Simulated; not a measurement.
**HfScBr2: from a guess to a relaxed structure**

The task: take a trial cell of HfScBr2 to zero force and stress.

Program: an electronic-structure code. Level of theory: DFT PBE, scalar-relativistic, plane waves, PAW. These are calculated values, not measurements.

1 further run of the same task is left out (it didn't finish).

### 1 The system as given

Symmetry: P4/mmm, No. 123, tetragonal system. The conventional cell has a = 5.792 Å, b = 5.792 Å, c = 2.605 Å, α = 90.00°, β = 90.00°, γ = 90.00°. Hf (site symmetry 4/mmm) has 2 Hf at 2.61 Å and 4 Br at 2.90 Å as nearest neighbours. Sc (site symmetry 4/mmm) has 2 Sc at 2.61 Å as nearest neighbours. Around Br (site symmetry mmm) lie 2 Br at 2.61 Å and 2 Hf at 2.90 Å.

Structure file:

```
Hf Sc Br
1.0
     5.79171    0.00000    0.00000
     0.00000    5.79171    0.00000
     0.00000    0.00000    2.60546
Hf Sc Br
1 1 2
Direct
  0.00000 0.00000 0.00000
  0.50000 0.50000 0.50000
  0.50000 0.00000 0.00000
  0.00000 0.50000 0.00000
```

A structure generator made this guess: perovskite family, infinite layers (P4/mmm, No. 123). Its size is a rough estimate.

### 2 The guess as it stands, on a coarse mesh

File input.yaml:

```yaml
crystal:
  lattice:
    - [5.79170576, 0.0, 0.0]
    - [0.0, 5.79170576, 0.0]
    - [0.0, 0.0, 2.60545893]
  atoms:
    - { symbol: Hf, position: [0.0, 0.0, 0.0] }
    - { symbol: Sc, position: [0.5, 0.5, 0.5] }
    - { symbol: Br, position: [0.5, 0.0, 0.0] }
    - { symbol: Br, position: [0.0, 0.5, 0.0] }
basis:
  ecutwfc: 420
kpoints:
  mp_grid: { grid: [4, 4, 6] }
hamiltonian:
  xc: pbe
scf:
  occupations: { method: gaussian, width: 0.1 }
  lower_state_search: "off"
output:
  forces: true
  stress: true
  eigenvalues: true
```

Command:

```console
$ dft run input.yaml --threads 1 --pin off --max-ram 2048MiB --backend cpu --events-out ev --progress --plain --runs-dir out
```

The program printed, cut to the lines that bear on the results:

```text
Warning: RAYON_NUM_THREADS=1 ignored (pool sized by the plan → 1); use --threads N
[...]
Pseudopotentials: kind: paw
Pseudopotential: Hf, paw, valence charge 26, recommended cutoff 420 eV (normal), Hf.paw
Pseudopotential: Sc, paw, valence charge 11, recommended cutoff 420 eV (normal), Sc.paw
Pseudopotential: Br, paw, valence charge 7, recommended cutoff 420 eV (normal), Br.paw
Functional definition: PBE
[...]
Crystal: 4 atoms, lattice volume = 87.397 Å³
Basis set: ecut = 420 eV, 1701 PW (Γ), exchange–correlation on 80×80×36 points (8 copies of the dense FFT grid, shifted against one another)
Bands: 31, of which v1, the nominal top of the filled ones, is band 26 counted from 1 (25 counted from 0)
Symmetry: 16 space group operations
Space group: P4/mmm (ITA 123), of the structure as read, at distance tolerance 4.4e-5 Å
k-points: 24 of 96
[...]
SCF iter   1: F=—  HF=-23421.232023 eV  |F-HF|=—  |Δ(HF+E_count)|=         —  Δρ=2.14e-2  dr2=1.09e0  ethr=1.77e-3  ⟨swp⟩=5.7  Hψ=2706  notcnv=0
[...]
SCF iter  10: F=-23420.985370 eV  HF=-23420.985370 eV  |F-HF|=1.23e-8  |Δ(HF+E_count)|=   5.62e-9  Δρ=3.35e-6  dr2=2.03e-8  ethr=1.96e-10  ⟨swp⟩=5.9  Hψ=2869  notcnv=0
[...]
SCF converged after 10 iterations
Free energy (F): -23420.985370 eV
[...]
E sigma→0 (E₀):  -23420.974229 eV
Entropy (-TS):   -0.022282 eV (-5.571 meV/atom)
Fermi energy:    13.263502 eV
[...]
--- Forces (eV/Å), atoms counted from 1 ---
  atom   1  Hf    -0.00000000    -0.00000000     0.00000000
  atom   2  Sc     0.00000000     0.00000000     0.00000000
  atom   3  Br    -0.00000000    -0.00000000     0.00000000
  atom   4  Br     0.00000000     0.00000000     0.00000000
[...]
--- Stress (GPa, compression-positive) ---
       -0.794178       0.000000       0.000000
        0.000000      -0.794178       0.000000
        0.000000       0.000000      36.493299
  P = ⅓ Tr σ = 11.6350 GPa (116.350 kbar)
--- Band table (eV; the first three rows and the last of 24) ---
[...]
```

It took 3.7 s on 1 thread of Arm Neoverse V2, shared host; peak memory 0.38 GiB.

Read-out: pressure 11.6 GPa, largest force 0.00 eV/Å, gap on this mesh none (metal). A guess like this is first relaxed loosely on the coarse mesh.

### 3 Rough relaxation on the coarse mesh

input.yaml: that of step 2 with these lines changed.

```diff
@@ -23 +23,6 @@
   eigenvalues: true
+relax:
+  adjacent_minimum: "off"
+  f_tol: 0.04
+  max_steps: 70
+  cell: { stress_tol: 0.4 }
```

Command:

```console
$ dft run input.yaml --threads 1 --pin off --max-ram 2048MiB --backend cpu --events-out ev --progress --plain --runs-dir out
```

The program printed:

```text
Warning: RAYON_NUM_THREADS=1 ignored (pool sized by the plan → 1); use --threads N
Engine: dft, aarch64-unknown-linux-gnu
[... 5 set-up lines as earlier in the session ...]
  parameter kappa = 0.804
  parameter beta = 0.06672455060314922
  exchange = pbe_x(kappa = kappa, mu = beta*pi^2/3)
  correlation = pbe_c(beta = beta)
Crystal: 4 atoms, lattice volume = 87.397 Å³
Basis set: ecut = 420 eV, 1701 PW (Γ), exchange–correlation on 80×80×36 points (8 copies of the dense FFT grid, shifted against one another)
Bands: 31, of which v1, the nominal top of the filled ones, is band 26 counted from 1 (25 counted from 0)
[... 2 set-up lines as earlier in the session ...]
k-points: 24 of 96
Non-local potential: Hf, projectors of the file, l = 0: 3, l = 1: 2, l = 2: 2, l = 3: 3
Non-local potential: Sc, projectors of the file, l = 0: 3, l = 1: 2, l = 2: 3, l = 3: 1
Non-local potential: Br, projectors of the file, l = 0: 2, l = 1: 2, l = 2: 2
PAW form: soft (Blöchl's): semilocal exchange-correlation on the pseudo side does not see the compensation charge
PAW one-centre angular grid: Hf, 590 points (default); XC on 64 Gauss nodes
PAW one-centre angular grid: Sc, 590 points (default); XC on 64 Gauss nodes
PAW one-centre angular grid: Br, 110 points (default); XC on 64 Gauss nodes
Initial density: superposition of atomic densities (neutral atoms: chi_scale 0, normalization atom), corrected by the library's trained network
Initial wavefunctions: pseudopotential atomic-orbital guess
Functional: x = pbe(κ = 0.804, μ = 0.2195149727645171), c = pbe(β = 0.06672455060314922)
SCF iter   1: F=—  HF=-23421.232023 eV  |F-HF|=—  |Δ(HF+E_count)|=         —  Δρ=2.14e-2  dr2=1.09e0  ethr=1.77e-3  ⟨swp⟩=5.7  Hψ=2706  notcnv=0
preconditioner: auto → Kerker (q_TF=auto, 2.494 Å⁻¹)  [metal: Δε(μ)=0.068 eV  Ē_g=10.091 eV  σ=0.100 eV  W_gap=0.36  n_scr=22 (ndim 8)  ℏωp=23.5 eV  f_vac=0.000  D(μ)=3.02/eV (n_scr^D=22)]
SCF iter   2: F=—  HF=-23421.074155 eV  |F-HF|=—  |Δ(HF+E_count)|=   1.58e-1  Δρ=1.19e-2  dr2=3.83e-1  ethr=1.77e-3  ⟨swp⟩=2.0  Hψ=1033  notcnv=0  defer=10
SCF iter   3: F=—  HF=-23420.989038 eV  |F-HF|=—  |Δ(HF+E_count)|=   8.51e-2  Δρ=3.35e-3  dr2=1.70e-2  ethr=7.51e-4  ⟨swp⟩=2.0  Hψ=1046  notcnv=0  defer=13
SCF iter   4: F=—  HF=-23420.987721 eV  |F-HF|=—  |Δ(HF+E_count)|=   1.32e-3  Δρ=1.85e-3  dr2=3.23e-3  ethr=3.34e-5  ⟨swp⟩=2.1  Hψ=1566  notcnv=0  defer=3
SCF iter   5: F=—  HF=-23420.985438 eV  |F-HF|=—  |Δ(HF+E_count)|=   2.28e-3  Δρ=6.40e-4  dr2=3.61e-4  ethr=6.33e-6  ⟨swp⟩=2.5  Hψ=1392  notcnv=0  defer=3
SCF iter   6: F=—  HF=-23420.985450 eV  |F-HF|=—  |Δ(HF+E_count)|=   1.19e-5  Δρ=3.41e-4  dr2=1.53e-4  ethr=7.08e-7  ⟨swp⟩=2.1  Hψ=1117  notcnv=0  defer=3
SCF iter   7: F=—  HF=-23420.985454 eV  |F-HF|=—  |Δ(HF+E_count)|=   3.86e-6  Δρ=1.55e-4  dr2=5.03e-5  ethr=3.00e-7  ⟨swp⟩=2.0  Hψ=929  notcnv=0  defer=3
SCF iter   8: F=—  HF=-23420.985371 eV  |F-HF|=—  |Δ(HF+E_count)|=   8.34e-5  Δρ=4.60e-5  dr2=4.39e-6  ethr=9.86e-8  ⟨swp⟩=1.2  Hψ=747  notcnv=0  defer=3
SCF iter   9: F=—  HF=-23420.985370 eV  |F-HF|=—  |Δ(HF+E_count)|=   6.93e-7  Δρ=9.19e-6  dr2=1.21e-7  ethr=8.61e-9  ⟨swp⟩=2.2  Hψ=1067  notcnv=0  defer=3
SCF iter  10: F=-23420.985370 eV  HF=-23420.985370 eV  |F-HF|=1.23e-8  |Δ(HF+E_count)|=   5.62e-9  Δρ=3.35e-6  dr2=2.03e-8  ethr=1.96e-10  ⟨swp⟩=5.9  Hψ=2869  notcnv=0
SCF 1 converged in 10 iterations: F = -23420.985370 eV  dr2 = 2.03e-8
relax step   1: F+E_penalty+E_count = -23420.98536980 eV  Δ(F+E_penalty+E_count) = +0.000e0 eV  max|allowed force component| = 7.889e-30 eV/Å  Δτ_max = 0.0000 Å  P = +11.635 GPa  Ω = 87.397 Å³  (10 SCF iters, dr2 threshold 1.00e-7 eV, accepted)
Crystal: 4 atoms, lattice volume = 91.400 Å³
Basis set: ecut = 420 eV, 1821 PW (Γ), exchange–correlation on 80×80×36 points (8 copies of the dense FFT grid, shifted against one another)
Initial density: handed on by an earlier stage of this run
Initial wavefunctions: those handed on with the density
SCF iter   1: F=—  HF=-23422.540106 eV  |F-HF|=—  |Δ(HF+E_count)|=         —  Δρ=2.82e-2  dr2=1.86e0  ethr=3.10e-3  ⟨swp⟩=5.8  Hψ=2741  notcnv=0
preconditioner: auto → Kerker (q_TF=auto, 2.475 Å⁻¹)  [metal: Δε(μ)=0.041 eV  Ē_g=10.259 eV  σ=0.100 eV  W_gap=0.22  n_scr=22 (ndim 8)  ℏωp=23.0 eV  f_vac=0.000  D(μ)=4.53/eV (n_scr^D=38)]
SCF iter   2: F=—  HF=-23422.219556 eV  |F-HF|=—  |Δ(HF+E_count)|=   3.21e-1  Δρ=1.65e-2  dr2=7.12e-1  ethr=3.10e-3  ⟨swp⟩=2.0  Hψ=1021  notcnv=0  defer=9
SCF iter   3: F=—  HF=-23422.050178 eV  |F-HF|=—  |Δ(HF+E_count)|=   1.69e-1  Δρ=6.43e-3  dr2=2.72e-2  ethr=1.40e-3  ⟨swp⟩=2.2  Hψ=1237  notcnv=0  defer=10
SCF iter   4: F=—  HF=-23422.024734 eV  |F-HF|=—  |Δ(HF+E_count)|=   2.54e-2  Δρ=3.12e-3  dr2=8.01e-3  ethr=5.33e-5  ⟨swp⟩=2.3  Hψ=1552  notcnv=0  defer=8
SCF iter   5: F=—  HF=-23422.025061 eV  |F-HF|=—  |Δ(HF+E_count)|=   3.26e-4  Δρ=1.14e-3  dr2=3.16e-3  ethr=1.57e-5  ⟨swp⟩=2.1  Hψ=936  notcnv=0  defer=8
SCF iter   6: F=—  HF=-23422.025019 eV  |F-HF|=—  |Δ(HF+E_count)|=   4.12e-5  Δρ=1.20e-3  dr2=2.77e-3  ethr=6.19e-6  ⟨swp⟩=2.0  Hψ=929  notcnv=0  defer=8
SCF iter   7: F=—  HF=-23422.024757 eV  |F-HF|=—  |Δ(HF+E_count)|=   2.62e-4  Δρ=1.54e-4  dr2=3.45e-5  ethr=5.43e-6  ⟨swp⟩=1.2  Hψ=738  notcnv=0  defer=8
SCF iter   8: F=—  HF=-23422.024740 eV  |F-HF|=—  |Δ(HF+E_count)|=   1.70e-5  Δρ=2.53e-4  dr2=1.25e-4  ethr=6.76e-8  ⟨swp⟩=2.3  Hψ=1178  notcnv=0  defer=8
SCF iter   9: F=—  HF=-23422.024733 eV  |F-HF|=—  |Δ(HF+E_count)|=   6.99e-6  Δρ=1.95e-4  dr2=7.39e-5  ethr=6.76e-8  ⟨swp⟩=1.1  Hψ=733  notcnv=0  defer=8
SCF iter  10: F=—  HF=-23422.024727 eV  |F-HF|=—  |Δ(HF+E_count)|=   6.42e-6  Δρ=9.38e-5  dr2=1.74e-5  ethr=6.76e-8  ⟨swp⟩=1.0  Hψ=733  notcnv=0  defer=8
SCF iter  11: F=-23422.024725 eV  HF=-23422.024725 eV  |F-HF|=2.08e-7  |Δ(HF+E_count)|=   1.87e-6  Δρ=1.08e-5  dr2=2.43e-7  ethr=7.84e-10  ⟨swp⟩=7.4  Hψ=3411  notcnv=0
the search or the solves at the SCF's close seem to have found levels that the self-consistency loop had missed (the run counts 2). By its estimate they hold under 1e-12 electrons; where the run keeps them, the occupations were computed again with them
SCF 2 converged in 11 iterations: F = -23422.024725 eV  dr2 = 2.43e-7
relax step   2: F+E_penalty+E_count = -23422.02472472 eV  Δ(F+E_penalty+E_count) = -1.039e0 eV  max|allowed force component| = 2.367e-30 eV/Å  Δτ_max = 0.0000 Å  P = +8.279 GPa  Ω = 91.400 Å³  energy of the carried Pulay correction = -8.543e-4 eV  (11 SCF iters, dr2 threshold 4.00e-7 eV, accepted)
Crystal: 4 atoms, lattice volume = 93.587 Å³
Basis set: ecut = 420 eV, 1861 PW (Γ), exchange–correlation on 80×80×36 points (8 copies of the dense FFT grid, shifted against one another)
iter 1 solved again at ethr=5.60e-4 eV; its pass at ethr=3.10e-3 eV (dr2=2.86e-1 eV) is discarded
SCF iter   1: F=—  HF=-23423.082068 eV  |F-HF|=—  |Δ(HF+E_count)|=         —  Δρ=9.53e-3  dr2=2.88e-1  ethr=5.60e-4  ⟨swp⟩=1.5  Hψ=3778  notcnv=0
preconditioner: auto → Kerker (q_TF=auto, 2.466 Å⁻¹)  [metal: Δε(μ)=0.045 eV  Ē_g=10.177 eV  σ=0.100 eV  W_gap=0.24  n_scr=30 (ndim 8)  ℏωp=22.7 eV  f_vac=0.000  D(μ)=4.30/eV (n_scr^D=38)]
SCF iter   2: F=—  HF=-23423.048738 eV  |F-HF|=—  |Δ(HF+E_count)|=   3.33e-2  Δρ=5.29e-3  dr2=8.72e-2  ethr=5.60e-4  ⟨swp⟩=1.1  Hψ=746  notcnv=0
SCF iter   3: F=—  HF=-23423.032479 eV  |F-HF|=—  |Δ(HF+E_count)|=   1.63e-2  Δρ=1.58e-3  dr2=4.82e-3  ethr=1.71e-4  ⟨swp⟩=2.1  Hψ=1085  notcnv=0
SCF iter   4: F=—  HF=-23423.030320 eV  |F-HF|=—  |Δ(HF+E_count)|=   2.16e-3  Δρ=9.26e-4  dr2=1.71e-3  ethr=9.45e-6  ⟨swp⟩=2.0  Hψ=1440  notcnv=0
SCF iter   5: F=—  HF=-23423.029896 eV  |F-HF|=—  |Δ(HF+E_count)|=   4.24e-4  Δρ=4.70e-4  dr2=3.79e-4  ethr=3.36e-6  ⟨swp⟩=2.1  Hψ=1131  notcnv=0
SCF iter   6: F=—  HF=-23423.029811 eV  |F-HF|=—  |Δ(HF+E_count)|=   8.50e-5  Δρ=1.78e-4  dr2=3.99e-5  ethr=7.44e-7  ⟨swp⟩=2.0  Hψ=1154  notcnv=0
SCF iter   7: F=—  HF=-23423.029792 eV  |F-HF|=—  |Δ(HF+E_count)|=   1.98e-5  Δρ=2.28e-5  dr2=6.65e-7  ethr=7.82e-8  ⟨swp⟩=2.0  Hψ=1353  notcnv=0
SCF iter   8: F=-23423.029791 eV  HF=-23423.029791 eV  |F-HF|=4.73e-8  |Δ(HF+E_count)|=   2.81e-7  Δρ=7.11e-6  dr2=3.92e-8  ethr=7.84e-10  ⟨swp⟩=8.6  Hψ=3966  notcnv=0
the search or the solves at the SCF's close seem to have found levels that the self-consistency loop had missed (the run counts 2). By its estimate they hold under 1e-12 electrons; where the run keeps them, the occupations were computed again with them
SCF 3 converged in 8 iterations: F = -23423.029791 eV  dr2 = 3.92e-8
relax step   3: F+E_penalty+E_count = -23423.02979134 eV  Δ(F+E_penalty+E_count) = -1.005e0 eV  max|allowed force component| = 1.775e-29 eV/Å  Δτ_max = 0.0000 Å  P = +3.366 GPa  Ω = 93.587 Å³  energy of the carried Pulay correction = -1.390e-3 eV  (8 SCF iters, dr2 threshold 4.00e-7 eV, accepted)
[... 14 lines left out ...]
relax step   4: F+E_penalty+E_count = -23423.82304583 eV  Δ(F+E_penalty+E_count) = -7.933e-1 eV  max|allowed force component| = 4.930e-30 eV/Å  Δτ_max = 0.0000 Å  P = +1.044 GPa  Ω = 91.745 Å³  energy of the carried Pulay correction = -1.265e-3 eV  (8 SCF iters, dr2 threshold 4.00e-7 eV, accepted)
[... 13 lines left out ...]
relax step   5: F+E_penalty+E_count = -23424.26387575 eV  Δ(F+E_penalty+E_count) = -4.408e-1 eV  max|allowed force component| = 2.307e-29 eV/Å  Δτ_max = 0.0000 Å  P = +2.932 GPa  Ω = 86.735 Å³  energy of the carried Pulay correction = -5.823e-4 eV  (8 SCF iters, dr2 threshold 4.00e-7 eV, accepted)
[... 14 lines left out ...]
relax step   6: F+E_penalty+E_count = -23424.32588444 eV  Δ(F+E_penalty+E_count) = -6.201e-2 eV  max|allowed force component| = 2.248e-29 eV/Å  Δτ_max = 0.0000 Å  P = -1.038 GPa  Ω = 91.376 Å³  energy of the carried Pulay correction = -1.568e-3 eV  (8 SCF iters, dr2 threshold 4.00e-7 eV, accepted)
[... 11 lines left out ...]
relax step   7: F+E_penalty+E_count = -23424.33092896 eV  Δ(F+E_penalty+E_count) = -5.045e-3 eV  max|allowed force component| = 7.613e-29 eV/Å  Δτ_max = 0.0000 Å  P = +0.030 GPa  Ω = 89.929 Å³  energy of the carried Pulay correction = -1.291e-3 eV  (7 SCF iters, dr2 threshold 4.00e-7 eV, accepted)
[... 11 lines left out ...]
relax step   8: F+E_penalty+E_count = -23424.36265027 eV  Δ(F+E_penalty+E_count) = -3.172e-2 eV  max|allowed force component| = 1.635e-28 eV/Å  Δτ_max = 0.0000 Å  P = +0.564 GPa  Ω = 89.929 Å³  stress off target by 1.58e0 GPa  SCF on the basis re-selected at this cell (its energy is not comparable with the rows above)  (6 SCF iters)
[... 11 lines left out ...]
relax step   9: F+E_penalty+E_count = -23424.36690778 eV  Δ(F+E_penalty+E_count) = -4.258e-3 eV  max|allowed force component| = 4.190e-29 eV/Å  Δτ_max = 0.0000 Å  P = +0.122 GPa  Ω = 90.607 Å³  energy of the carried Pulay correction = -1.060e-4 eV  (6 SCF iters, dr2 threshold 4.00e-7 eV, accepted)
iter 1 solved again at ethr=2.01e-7 eV; its pass at ethr=3.10e-3 eV (dr2=1.03e-4 eV) is discarded
SCF iter   1: F=—  HF=-23424.367161 eV  |F-HF|=—  |Δ(HF+E_count)|=         —  Δρ=1.48e-5  dr2=7.63e-8  ethr=2.01e-7  ⟨swp⟩=4.0  Hψ=5156  notcnv=0
preconditioner: auto → Kerker (q_TF=auto, 2.479 Å⁻¹)  [metal: Δε(μ)=0.023 eV  Ē_g=10.715 eV  σ=0.100 eV  W_gap=0.13  n_scr=22 (ndim 8)  ℏωp=23.1 eV  f_vac=0.000  D(μ)=3.50/eV (n_scr^D=30)]
SCF iter   2: F=—  HF=-23424.367016 eV  |F-HF|=—  |Δ(HF+E_count)|=   1.45e-4  Δρ=8.12e-6  dr2=3.00e-8  ethr=1.50e-10  ⟨swp⟩=3.1  Hψ=1778  notcnv=0
SCF iter   3: F=—  HF=-23424.367016 eV  |F-HF|=—  |Δ(HF+E_count)|=   2.74e-8  Δρ=4.40e-6  dr2=1.17e-8  ethr=5.87e-11  ⟨swp⟩=1.9  Hψ=1259  notcnv=0
iter 4 did not close the SCF: its close was put off for the readings that it lacked (scf_convergence_deferred on its scf_iter line)
SCF iter   4: F=-23424.367016 eV  HF=-23424.367016 eV  |F-HF|=1.20e-10  |Δ(HF+E_count)|=   8.49e-9  Δρ=1.05e-6  dr2=9.84e-10  ethr=2.30e-11  ⟨swp⟩=2.0  Hψ=1153  notcnv=0
iter 5 did not close the SCF: its close was put off for the readings that it lacked (scf_convergence_deferred on its scf_iter line)
SCF iter   5: F=-23424.367016 eV  HF=-23424.367016 eV  |F-HF|=3.38e-10  |Δ(HF+E_count)|=  3.35e-10  Δρ=4.49e-7  dr2=2.08e-10  ethr=1.93e-12  ⟨swp⟩=2.2  Hψ=1216  notcnv=0
SCF iter   6: F=-23424.367016 eV  HF=-23424.367016 eV  |F-HF|=7.28e-12  |Δ(HF+E_count)|=  7.28e-11  Δρ=2.13e-7  dr2=2.08e-11  ethr=1.00e-12  ⟨swp⟩=2.8  Hψ=2663  notcnv=0
SCF 10 converged in 6 iterations: F = -23424.367016 eV  dr2 = 2.08e-11
relax step  10: F+E_penalty+E_count = -23424.36701607 eV  Δ(F+E_penalty+E_count) = -1.083e-4 eV  max|allowed force component| = 4.190e-29 eV/Å  Δτ_max = 0.0000 Å  P = +0.121 GPa  Ω = 90.607 Å³  stress off target by 3.05e-1 GPa  SCF on the basis re-selected at this cell (its energy is not comparable with the rows above)  (6 SCF iters)
basis re-selected at this cell: Δ(F+E_penalty+E_count) = -1.083e-4 eV, ΔP = -0.001 GPa vs the last step (what re-selecting the basis moved, of the pressure what is left beyond the Pulay correction that the steps carried, after the strain that the cell walked since its last selection, with what the two solves' SCF thresholds leave and, on support functions, any second-order correction that the steps lacked; it is no measure of the basis error at this ecutwfc). This SCF's stress stands 3.05e-1 GPa from its target on what of the cell is left free (relax.cell.stress_tol is 4.00e-1 GPa) and its largest allowed force component is 4.19e-29 eV/Å (relax.f_tol is 4.00e-2 eV/Å): within both
SCF converged after 6 iterations
Free energy (F): -23424.367016 eV
Harris-Foulkes:  -23424.367016 eV  (|F-HF|=7.28e-12)
Internal energy: -23424.349534 eV  (E = F + TS)
E sigma→0 (E₀):  -23424.358275 eV
Entropy (-TS):   -0.017482 eV (-4.370 meV/atom)
Fermi energy:    12.972958 eV
--- Per-component energies (eV) ---
  E_band       = -275.431555
  E_kinetic    = 954.794204
  E_local      = -8134.723872  (includes V_loc(G=0)·N_el)
  E_nonlocal   = -1018.778434
  E_hartree    = 3620.433899
  E_xc         = -933.183828
  E_vxc        = -602.836449  (∫ρ·V_xc dr)
  E_paw        = -12376.226736  (= ΣΔE_a)
  E_vpaw       = 1285.245161  (= ΣTr[D̂ρ^β])
  E_aug_tail   = 0.000011  (compensation charges beyond the density's cutoff)
  E_ewald      = -5536.664778
  E_smearing   = -0.017482  (= −TS)
  E_closure    = -0.000000  (closes the sum)
  Σ components = -23424.367016   (vs F -23424.367016, Δ=0.00e0)
--- Forces (eV/Å), atoms counted from 1 ---
  atom   1  Hf    -0.00000000     0.00000000    -0.00000000
  atom   2  Sc     0.00000000     0.00000000     0.00000000
  atom   3  Br    -0.00000000    -0.00000000     0.00000000
  atom   4  Br     0.00000000     0.00000000    -0.00000000
  max |Σ_I F_I| component: 5.96e-29 eV/Å
--- Stress (GPa, compression-positive) ---
        0.029452       0.000000       0.000000
        0.000000       0.029452       0.000000
        0.000000       0.000000       0.305032
  P = ⅓ Tr σ = 0.1213 GPa (1.213 kbar)
--- Band table (eV; the first three rows and the last of 24) ---
  k-point 0: bands = ["-50.2517", "-37.6267", "-19.1247", "-19.1247", "-18.4876", "-16.3692", "-16.3692", "-16.0084", "-5.8185", "-5.3318", "-0.2938", "-0.2938", "-0.2286", "-0.2020", "-0.1951", "-0.1951", "-0.1534", "5.4736", "5.4736", "7.2151", "7.2151", "8.9694", "9.3740", "9.8904", "10.7697", "11.0021", "13.1501", "13.6470", "13.8777", "14.1934", "14.1934"]
  k-point 1: bands = ["-50.2483", "-37.6214", "-19.1166", "-19.1166", "-18.5668", "-16.3626", "-16.3626", "-16.0662", "-5.6604", "-5.1922", "-0.2934", "-0.2934", "-0.2307", "-0.2036", "-0.1901", "-0.1901", "-0.1631", "5.6025", "5.6025", "7.3146", "7.3146", "7.3909", "8.1376", "11.0270", "11.1298", "11.5940", "13.3867", "13.3867", "13.4952", "13.8321", "14.4699"]
  k-point 2: bands = ["-50.2415", "-37.6109", "-19.1004", "-19.1004", "-18.7221", "-16.3493", "-16.3493", "-16.1800", "-5.3131", "-4.8865", "-0.2925", "-0.2925", "-0.2353", "-0.2069", "-0.1810", "-0.1801", "-0.1801", "5.5313", "5.8936", "5.8936", "6.3744", "7.5419", "7.5419", "11.7108", "11.8199", "11.8199", "13.0932", "13.3551", "13.9270", "14.0340", "14.4157"]
  k-point 23: bands = ["-50.2382", "-37.6055", "-19.1019", "-19.1019", "-18.7975", "-16.3443", "-16.3443", "-16.2338", "-4.7112", "-4.7112", "-0.2707", "-0.2707", "-0.2339", "-0.2088", "-0.1872", "-0.1648", "-0.1648", "4.8161", "5.1800", "5.1800", "5.5902", "6.1025", "8.1584", "11.7795", "12.3481", "12.7508", "12.7508", "13.2962", "13.3789", "13.3789", "14.7795"]
--- Relaxed structure (8 steps of the walk, 8 accepted, 2 SCFs on fresh bases) ---
  F+E_penalty+E_count = -23424.36701607 eV   max|allowed force component| = 4.190e-29 eV/Å   (the final SCF, on the basis selected at the relaxed cell)
  cell:  # Å, volume = 90.6073 Å³
    - [5.281170936019613, -3.063344692599677e-33, 0.0]
    - [-3.063344692599677e-33, 5.281170936019613, 0.0]
    - [0.0, 0.0, 3.248649294797574]
  atoms:
    - { symbol: Hf, position: [-4.493571670534147e-36, -5.764111808634588e-37, 0.0] }
    - { symbol: Sc, position: [0.49999999999999994, 0.49999999999999994, 0.5] }
    - { symbol: Br, position: [0.49999999999999994, 5.682927135275595e-38, 0.0] }
    - { symbol: Br, position: [4.3393207911481584e-36, 0.49999999999999994, 0.0] }
```

Wall time 41 s (1 thread of Arm Neoverse V2, shared host); peak memory 0.4 GiB.

Relaxation path:

```
step  energy from step 1 (eV/cell)  largest force component (eV/Å)  pressure (GPa)  volume (Å³)
   1                        0.0000                          0.0000           11.63        87.40
   2                       -1.0394                          0.0000            8.28        91.40
   3                       -2.0444                          0.0000            3.37        93.59
   4                       -2.8377                          0.0000            1.04        91.75
   5                       -3.2785                          0.0000            2.93        86.73
   6                       -3.3405                          0.0000           -1.04        91.38
   7                       -3.3456                          0.0000            0.03        89.93
   8                       -3.3773                          0.0000            0.56        89.93
   9                       -3.3815                          0.0000            0.12        90.61
  10                       -3.3816                          0.0000            0.12        90.61
```

Step 1 is the start. Steps 8, 10 each repeat the geometry before them on a plane-wave basis chosen anew, so the energy can jump there without any move.

|  | before | after | change |
| --- | --- | --- | --- |
| a (Å) | 5.792 | 5.281 | -8.8 % |
| b (Å) | 5.792 | 5.281 | -8.8 % |
| c (Å) | 2.605 | 3.249 | +24.7 % |
| volume (Å³/atom) | 21.85 | 22.65 | +3.7 % |
| shortest distance (Å) | 2.605 | 2.641 | +1.3 % |
| space group (0.01 Å) | P4/mmm | P4/mmm | same |

Forces and stress were held to the start's 16 operations: a distortion of lower symmetry was not tested.

(Continued in part 2 of 2.)
